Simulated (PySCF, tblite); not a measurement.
**C₆H₁₂BP: geometry, infrared bands and NMR shifts**

What infrared bands and NMR shifts should C₆H₁₂BP (`[BH3-][P+]1(C)C=CCC=C1`) show?

Computed with tblite 0.8.0 and PySCF 2.14.0, with density-fitted response routines of our own, on a single molecule in the gas phase. Atoms count from 0, in the outputs and in this text.

## Step 1: The molecule as given

20 atoms, charge 0, multiplicity 1; geometry from: force field or distance geometry start.

Bonds of the start (Å): B0–P1 1.88, P1–C2 1.79, P1–C3 1.79, C3–C4 1.32, C4–C5 1.47, C5–C6 1.46, C6–C7 1.32, C7–P1 1.79, B0–H8 1.20, B0–H9 1.18, B0–H10 1.19, C2–H11 1.11, C2–H12 1.13, C2–H13 1.12, C3–H14 1.09, C4–H15 1.11, C5–H16 1.14, C5–H17 1.12, C6–H18 1.10, C7–H19 1.08.

## Step 2: Optimising the geometry with GFN2-xTB

Job settings and geometry (Å):

```
{"job": {"kind": "relax", "xc": "GFN2-xTB", "basis": "xTB"}, "charge": 0, "multiplicity": 1}
B     -1.843800     1.609100     0.044200
P     -0.766800     0.076400    -0.096500
C     -1.661300    -1.457200    -0.291100
C      0.174400    -0.009900     1.426000
C      1.464000    -0.258200     1.346800
C      2.225200    -0.461100     0.110000
C      1.706100     0.107200    -1.132600
C      0.446100     0.399500    -1.376800
H     -1.141900     2.569700    -0.114000
H     -2.657900     1.665600    -0.809800
H     -2.343800     1.738600     1.115700
H     -1.053100    -2.251300    -0.763300
H     -1.968500    -1.893200     0.710200
H     -2.591100    -1.310100    -0.893900
H     -0.296400     0.127200     2.396800
H      2.016100    -0.305100     2.307800
H      3.213300     0.075100     0.293800
H      2.496900    -1.544000    -0.002400
H      2.418300     0.317000    -1.937600
H      0.159000     0.815300    -2.336500
```

Command:

```
$ OMP_NUM_THREADS=1 python probes_run.py task.json out
```

The driver reads the jobs from task.json and runs them one after another.

Output:

```text
step      E/eV     max force
  0    -616.23042    2.776
  1    -616.54120    1.337
  2    -616.66042    1.050
  3    -616.74565    0.791
  4    -616.79038    0.528
  5    -616.80861    0.312
  6    -616.81931    0.241
  7    -616.83044    0.290
  8    -616.84239    0.377
  9    -616.84996    0.251
 10    -616.85557    0.184
 11    -616.85926    0.150
 12    -616.86235    0.147
 13    -616.86577    0.172
 14    -616.87026    0.152
 15    -616.87473    0.153
 16    -616.87826    0.141
 17    -616.88077    0.112
 18    -616.88311    0.122
 19    -616.88585    0.114
 20    -616.88870    0.128
 21    -616.89104    0.094
 22    -616.89305    0.091
 23    -616.89543    0.123
 24    -616.89847    0.146
 25    -616.90189    0.144
 26    -616.90534    0.153
 27    -616.90875    0.176
 28    -616.91200    0.127
 29    -616.91469    0.107
 30    -616.91645    0.089
 31    -616.91774    0.095
 32    -616.91922    0.104
 33    -616.92116    0.121
 34    -616.92310    0.111
 35    -616.92443    0.067
 36    -616.92521    0.061
 37    -616.92588    0.062
 38    -616.92664    0.064
 39    -616.92740    0.062
 40    -616.92814    0.064
 41    -616.92892    0.080
 42    -616.92979    0.076
 43    -616.93064    0.059
 44    -616.93128    0.055
 45    -616.93182    0.063
 46    -616.93250    0.084
 47    -616.93359    0.082
 48    -616.93487    0.084
 49    -616.93582    0.079
 50    -616.93681    0.076
 51    -616.93806    0.101
 52    -616.93952    0.087
 53    -616.94075    0.071
 54    -616.94147    0.055
 55    -616.94189    0.072
 56    -616.94232    0.057
 57    -616.94265    0.037
 58    -616.94291    0.027
 59    -616.94308    0.036
 60    -616.94328    0.031
 61    -616.94340    0.024
 62    -616.94348    0.020
 63    -616.94356    0.021
 64    -616.94367    0.026
 65    -616.94378    0.023
 66    -616.94389    0.023
 67    -616.94401    0.023
 68    -616.94417    0.031
 69    -616.94440    0.042
 70    -616.94475    0.047
 71    -616.94522    0.054
 72    -616.94567    0.046
 73    -616.94601    0.048
 74    -616.94628    0.043
 75    -616.94653    0.040
 76    -616.94679    0.049
 77    -616.94709    0.047
 78    -616.94739    0.034
 79    -616.94760    0.024
 80    -616.94765    0.022
 81    -616.94774    0.020
 82    -616.94781    0.023
 83    -616.94790    0.019
 84    -616.94795    0.019
 85    -616.94801    0.017
 86    -616.94808    0.020
 87    -616.94819    0.025
 88    -616.94834    0.026
 89    -616.94850    0.036
 90    -616.94866    0.036
 91    -616.94885    0.039
 92    -616.94907    0.040
 93    -616.94930    0.032
 94    -616.94952    0.039
 95    -616.94973    0.041
 96    -616.95000    0.045
 97    -616.95037    0.047
 98    -616.95099    0.041
 99    -616.95124    0.047
100    -616.95175    0.050
101    -616.95248    0.077
102    -616.95383    0.105
103    -616.95511    0.106
104    -616.95567    0.094
105    -616.95680    0.064
106    -616.95722    0.065
107    -616.95796    0.059
108    -616.95886    0.070
109    -616.96005    0.068
110    -616.96076    0.125
111    -616.96172    0.087
112    -616.96270    0.087
113    -616.96367    0.097
114    -616.96486    0.101
115    -616.96601    0.088
116    -616.96621    0.201
117    -616.96775    0.110
118    -616.96779    0.092
119    -616.96906    0.074
120    -616.96985    0.108
121    -616.97088    0.080
122    -616.97262    0.122
123    -616.97175    0.226
124    -616.97423    0.118
125    -616.97481    0.096
126    -616.97555    0.053
127    -616.97682    0.062
128    -616.97732    0.080
129    -616.97805    0.064
130    -616.97886    0.075
131    -616.97986    0.068
132    -616.98057    0.055
133    -616.98091    0.050
134    -616.98133    0.056
135    -616.98180    0.046
136    -616.98219    0.050
137    -616.98246    0.039
138    -616.98281    0.039
139    -616.98318    0.042
140    -616.98349    0.057
141    -616.98370    0.045
142    -616.98394    0.037
143    -616.98425    0.036
144    -616.98455    0.043
145    -616.98503    0.046
146    -616.98560    0.058
147    -616.98629    0.052
148    -616.98710    0.075
149    -616.98795    0.080
150    -616.98872    0.080
151    -616.98934    0.047
152    -616.99009    0.058
153    -616.99089    0.074
154    -616.99155    0.065
155    -616.99202    0.048
156    -616.99233    0.045
157    -616.99256    0.039
158    -616.99272    0.027
159    -616.99282    0.026
160    -616.99288    0.019
161    -616.99291    0.013
162    -616.99295    0.014
163    -616.99298    0.010
```

The steps of the relaxation: (not every step is listed)

| step | energy from step 0 (eV) | largest force (eV/Å) |
| --- | --- | --- |
| 0 | 0.0000 | 2.7763 |
| 1 | -0.3108 | 1.3370 |
| 2 | -0.4300 | 1.0497 |
| 3 | -0.5152 | 0.7910 |
| 4 | -0.5600 | 0.5282 |
| 5 | -0.5782 | 0.3118 |
| 6 | -0.5889 | 0.2408 |
| 7 | -0.6000 | 0.2898 |
| 8 | -0.6120 | 0.3770 |
| 23 | -0.6650 | 0.1231 |
| 38 | -0.6962 | 0.0645 |
| 53 | -0.7103 | 0.0712 |
| 68 | -0.7138 | 0.0311 |
| 83 | -0.7175 | 0.0188 |
| 98 | -0.7206 | 0.0405 |
| 113 | -0.7332 | 0.0969 |
| 128 | -0.7469 | 0.0795 |
| 143 | -0.7538 | 0.0359 |
| 158 | -0.7623 | 0.0272 |
| 159 | -0.7624 | 0.0264 |
| 160 | -0.7625 | 0.0193 |
| 161 | -0.7625 | 0.0127 |
| 162 | -0.7625 | 0.0137 |
| 163 | -0.7626 | 0.0099 |

Close pairs (by a distance rule), those that changed most:

| bond | before (Å) | after (Å) | change (Å) |
| --- | --- | --- | --- |
| B0–P1 | 1.879 | 1.930 | +0.051 |
| P1–C2 | 1.786 | 1.836 | +0.050 |
| C2–H12 | 1.134 | 1.089 | -0.045 |
| C5–H16 | 1.139 | 1.097 | -0.042 |
| C5–C6 | 1.462 | 1.500 | +0.039 |
| C4–C5 | 1.466 | 1.500 | +0.034 |
| C5–H17 | 1.122 | 1.091 | -0.031 |
| C2–H13 | 1.118 | 1.089 | -0.029 |

The final coordinates are the input of the step that follows.

## Step 3: Infrared spectrum with GFN2-xTB

Job settings and geometry (Å):

```
{"job": {"kind": "ir", "xc": "GFN2-xTB", "basis": "xTB"}, "charge": 0, "multiplicity": 1}
B     -1.504952     1.818371     0.129876
P     -0.776877     0.039847    -0.044564
C     -2.015719    -1.294672    -0.277423
C      0.232971    -0.576434     1.315657
C      1.548056    -0.406435     1.304851
C      2.276310     0.254351     0.171823
C      1.700172    -0.089510    -1.170160
C      0.399234    -0.236983    -1.382592
H     -0.565717     2.542161     0.246817
H     -2.116761     1.986925    -0.879812
H     -2.191057     1.761128     1.103465
H     -1.541938    -2.273971    -0.317967
H     -2.720690    -1.255948     0.551686
H     -2.559387    -1.106086    -1.201814
H     -0.281206    -1.044280     2.144223
H      2.160864    -0.750694     2.127855
H      2.204425     1.340498     0.306646
H      3.335211    -0.008287     0.203088
H      2.412494    -0.217906    -1.974936
H     -0.000580    -0.471398    -2.359753
```

Output:

```text
mode    cm-1     km/mol
  1      58.5      5.10
  2     113.1      4.39
  3     136.9      1.66
  4     140.2      0.04
  5     164.9      0.02
  6     194.6      0.14
  7     197.2      0.04
  8     339.6      1.85
  9     359.7      0.47
 10     410.9      7.35
 11     494.4      1.29
 12     520.8      1.83
 13     672.2     57.73
 14     689.1      8.72
 15     708.2      1.73
 16     728.0     17.27
 17     734.8      1.30
 18     774.5      0.02
 19     782.8     32.29
 20     801.2     41.97
 21     870.1     30.93
 22     882.7     70.11
 23     890.3      0.62
 24     891.3      5.83
 25     920.7      2.45
 26     968.0     15.40
 27    1032.5      6.24
 28    1079.0    233.07
 29    1144.1      3.39
 30    1154.0      0.63
 31    1161.6      0.78
 32    1203.5     38.98
 33    1207.5     39.05
 34    1283.8      0.20
 35    1304.7      3.46
 36    1309.6      1.23
 37    1320.5      3.61
 38    1427.4      1.82
 39    1438.2      4.23
 40    1441.1      7.98
 41    1645.8     10.28
 42    1679.5     20.72
 43    2423.5    190.50
 44    2428.0    186.34
 45    2440.8    124.51
 46    2908.5      7.13
 47    2988.6     27.44
 48    2998.7      2.73
 49    3005.8      6.40
 50    3010.1     11.33
 51    3039.0      0.72
 52    3039.7     25.05
 53    3053.6     32.71
 54    3053.8     63.92
```

Which atoms move in the most intense modes:

| cm⁻¹ | km/mol | atoms |
| --- | --- | --- |
| 672 | 57.7 | P1 17 % |
| 801 | 42.0 | P1 11 %, H19 11 %, H14 11 % |
| 883 | 70.1 | H11 37 %, C2 14 %, H12 12 % |
| 1079 | 233.1 | H9 28 %, H10 28 %, H8 28 %, B0 16 % |
| 2424 | 190.5 | H9 54 %, H10 36 % |
| 2428 | 186.3 | H10 44 %, H9 27 %, H8 21 % |
| 2441 | 124.5 | H8 72 %, H10 13 %, H9 12 % |
| 3054 | 63.9 | H15 51 %, H14 33 % |

## Step 4: NMR shieldings: PBE0/pcSseg-1

Same as in step 3 but for these lines:

```diff
@@ -1,2 +1,2 @@
-{"job": {"kind": "ir", "xc": "GFN2-xTB", "basis": "xTB"}, "charge": 0, "multiplicity": 1}
+{"job": {"kind": "nmr", "xc": "PBE0", "basis": "pcSseg-1"}, "charge": 0, "multiplicity": 1}
 B     -1.504952     1.818371     0.129876
```

Level: GIAO PBE0/pcSseg-1 NMR shielding, non-relativistic, gas phase.

Output:

```text
coarse grid: 16672 points
cycle   1  E = -601.3923832042  dE =  1.028e+00  |g| = 5.068e-01  |ddm| = 4.022e+00
cycle   2  E = -601.4068974261  dE = -1.451e-02  |g| = 4.674e-01  |ddm| = 1.164e+00
cycle   3  E = -601.4711331572  dE = -6.424e-02  |g| = 4.419e-02  |ddm| = 5.396e-01
cycle   4  E = -601.4711409890  dE = -7.832e-06  |g| = 4.363e-02  |ddm| = 7.530e-02
cycle   5  E = -601.4716446996  dE = -5.037e-04  |g| = 4.228e-03  |ddm| = 4.220e-02
cycle   6  E = -601.4716490190  dE = -4.319e-06  |g| = 1.343e-03  |ddm| = 7.522e-03
final grid: 154848 points
cycle   7  E = -601.5217742726  dE = -4.788e-05  |g| = 9.265e-03  |ddm| = 4.303e-02
cycle   8  E = -601.5217699491  dE =  4.323e-06  |g| = 1.026e-02  |ddm| = 1.826e-02
cycle   9  E = -601.5217966843  dE = -2.674e-05  |g| = 1.482e-03  |ddm| = 1.033e-02
cycle  10  E = -601.5217972612  dE = -5.769e-07  |g| = 3.873e-04  |ddm| = 1.665e-03
cycle  11  E = -601.5217972974  dE = -3.621e-08  |g| = 1.127e-04  |ddm| = 4.747e-04
cycle  12  E = -601.5217973011  dE = -3.657e-09  |g| = 2.151e-05  |ddm| = 1.656e-04
cycle  13  E = -601.5217973012  dE = -1.226e-10  |g| = 5.158e-06  |ddm| = 3.091e-05
converged SCF energy = -601.5217973012

GIAO shielding tensors (ppm)
atom      isotropic    diamagn.    paramagn.     s11        s22        s33       span
  0 B      149.189     188.113     -38.924    143.386    145.892    158.290     14.904
  1 P      350.633     967.809    -617.176    263.681    335.740    452.478    188.796
  2 C      171.594     254.324     -82.730    161.841    164.230    188.711     26.870
  3 C       53.388     264.817    -211.430    -54.970     58.278    156.856    211.826
  4 C       37.703     254.774    -217.071    -79.378     30.003    162.484    241.862
  5 C      153.701     252.262     -98.561    134.334    162.620    164.148     29.813
  6 C       37.371     254.779    -217.408    -79.977     29.638    162.452    242.429
  7 C       53.615     264.797    -211.182    -54.611     58.477    156.980    211.591
  8 H       31.081      29.297       1.784     26.709     30.515     36.020      9.311
  9 H       30.973      29.328       1.645     27.680     29.441     35.798      8.118
 10 H       30.996      29.336       1.660     27.677     29.443     35.868      8.191
 11 H       30.365      31.296      -0.931     25.835     28.160     37.100     11.265
 12 H       30.195      30.320      -0.125     25.957     27.771     36.858     10.901
 13 H       30.236      30.365      -0.129     25.973     27.782     36.954     10.981
 14 H       25.352      32.834      -7.481     23.327     24.916     27.813      4.486
 15 H       24.685      30.783      -6.098     22.215     24.698     27.143      4.927
 16 H       28.830      30.267      -1.436     24.323     26.920     35.248     10.925
 17 H       28.635      29.648      -1.013     23.762     27.631     34.512     10.750
 18 H       24.676      30.767      -6.091     22.214     24.666     27.148      4.934
 19 H       25.348      32.804      -7.456     23.324     24.952     27.767      4.443
```

Run time: 2.3 min. Hardware: 1 thread, shared host.

The references, computed at this level on geometries of the same kind, shield at (ppm): 1H TMS 31.72, 13C TMS 186.9, 31P H3PO4 318.4, 11B BF3·OEt2 100.1. Their shielding less the atom's gives the shift. The references are single molecules in the gas phase, so shifts against H2O, NH3, PH3, H3PO4 or CFCl3 are not on the usual liquid scales and can be off by tens of ppm. Atoms listed in one row are averaged.

| atoms | environment | σ (ppm) | δ (ppm) | δ scaled to CDCl3 |
| --- | --- | --- | --- | --- |
| C4, C6 | alkene CH | 37.5 | 149.4 | 143.9 |
| C3, C7 | alkene CH | 53.5 | 133.4 | 128.3 |
| C5 | allylic sp3 CH2 | 153.7 | 33.2 | 30.5 |
| C2 | methyl carbon bonded to P | 171.6 | 15.3 | 13.0 |
| H15, H18 | hydrogen on an alkene CH | 24.68 | 7.04 | 6.74 |
| H14, H19 | hydrogen on an alkene CH | 25.35 | 6.37 | 6.11 |
| H17 | hydrogen on an allylic sp3 CH2 | 28.64 | 3.08 | 3.01 |
| H16 | hydrogen on an allylic sp3 CH2 | 28.83 | 2.89 | 2.83 |
| H11, H12, H13 | hydrogen on a methyl carbon bonded to P | 30.27 | 1.45 | 1.47 |
| H8, H9, H10 | hydrogen on a boron bonded to P | 31.02 | 0.70 | – |
| B0 | boron bonded to P, 3 H | 149.2 | -49.1 | – |
| P1 | phosphorus bonded to 3 C, B, in a 6-membered ring | 350.6 | -32.3 | – |

The scaled column applies a straight-line fit of computed shieldings to shifts measured in CDCl3 (root-mean-square error 0.16 ppm for H, 1.9 ppm for C).

Charges from the same density, by scheme (e):

| atoms | Mulliken | IAO | Hirshfeld | ESP fit |
| --- | --- | --- | --- | --- |
| B0 | -0.09 | -0.67 | -0.17 | -0.38 |
| P1 | 0.43 | 1.06 | 0.37 | 0.92 |
| C2 | -0.44 | -0.63 | -0.15 | -0.64 |
| C3, C7 | -0.33 | -0.38 | -0.10 | -0.56 |
| C4, C6 | -0.11 | -0.11 | -0.02 | 0.06 |
| C5 | -0.19 | -0.29 | -0.06 | -0.21 |

Mayer bond orders: B0–P1 0.83, P1–C2 1.01, P1–C3 0.92, C3–C4 1.92, C4–C5 1.06, C5–C6 1.06, C6–C7 1.92, C7–P1 0.92.

Ring of atoms P1, C3, C4, C5, C6, C7: NICS(0) -1.7, NICS(1) -3.3, NICS(1)zz -2.7 ppm (means of both faces; NICS(1) differs between them: -4.8 and -1.9).

Orbitals, density, ELF and potential are computed afterwards from the orbital file.

Frontier orbitals at PBE0/pcSseg-1, with the share of their density that lies nearest to each atom:

| orbital | energy (eV) | lies on |
| --- | --- | --- |
| HOMO | -7.47 | P1 15 %; B0 13 %; 4 C atoms about 10 % each |
| LUMO | -0.76 | C4, C6 about 17 % each; C3, C7 about 13 % each; H16 8 % |

ELF in a plane through or near 8 of the atoms.

Ten even steps from ' ' (0.00) to '@' (1.00):
```
                                                        
                                                        
                                                        
                                ::--::                  
                              ++@@@@@@==                
                              **@@@@@@**..              
                              --@@@@%%++--..            
          ....              ....**++==--**==..          
      ..%%@@@@**----..    ::==--%%%%==++**--            
      ==@@@@@@@@--==++    --..##::##++::..              
      --@@@@@@@@--::++..  --..**--++--                  
        --**++**%%%%**..  ..++**%%%%--..                
            ::@@@@@@%%..    ==**==..====::              
            ::@@@@@@**    ++@@%%::==++**==..            
              --##++    ::@@@@@@**::****--..            
                        **@@@@@@%%--::::..              
                        ::%%@@@@++..                    
                            ::..                        
                                                        
                                                        
```
The map spans 11.9 Å across and 10.3 Å up, centred on the molecule. Atoms in the plane (x, y in Å): B0 (1.5, -1.8), P1 (0.8, -0.1), C2 (2.1, 1.3), C5 (-2.3, -0.2), H8 (0.5, -2.6), H11 (1.6, 2.2), H16 (-2.2, -1.3), H17 (-3.3, 0.1).

On the surface of density 0.002 e/bohr³ the electrostatic potential runs from -1.55 to 1.14 V.

## Step 5: What came out

| quantity | value |
| --- | --- |
| strongest single infrared mode (GFN2-xTB) | 1079 cm⁻¹, 233 km/mol |
| zero-point energy (GFN2-xTB) | 99.6 kcal/mol |
| 13C shifts against TMS (PBE0/pcSseg-1, means over atoms taken as alike) | 149.4, 133.4, 33.2, 15.3 ppm |
| 1H shifts against TMS (PBE0/pcSseg-1, means over atoms taken as alike) | 7.04, 6.37, 3.08, 2.89, 1.45, 0.70 ppm |
| 11B shifts against BF3·OEt2 (PBE0/pcSseg-1) | -49.1 ppm |
| 31P shifts against H3PO4 (PBE0/pcSseg-1) | -32.3 ppm |
| surface potential, least and greatest | -1.55 V and 1.14 V |

What this shows: The optimisation took 163 steps and gained 0.763 eV; among the close pairs (by a distance rule), B0–P1 changed most, from 1.879 to 1.930 Å. No mode is imaginary among the 54: a minimum at this level. The strongest single mode, at 1079 cm⁻¹, moves mainly H9, H10 and H8. GFN2-xTB is a fitted tight-binding method: band positions and strengths are rough. Its intensities can rank the bands wrongly. At PBE0/pcSseg-1: Shielding is most anisotropic at C4, C6 (span 242 ppm, paramagnetic term -217 ppm). By nearest atom (PBE0/pcSseg-1), the HOMO sits on P1 15 %; B0 13 % and the LUMO on C4, C6 about 17 % each; C3, C7 about 13 % each.
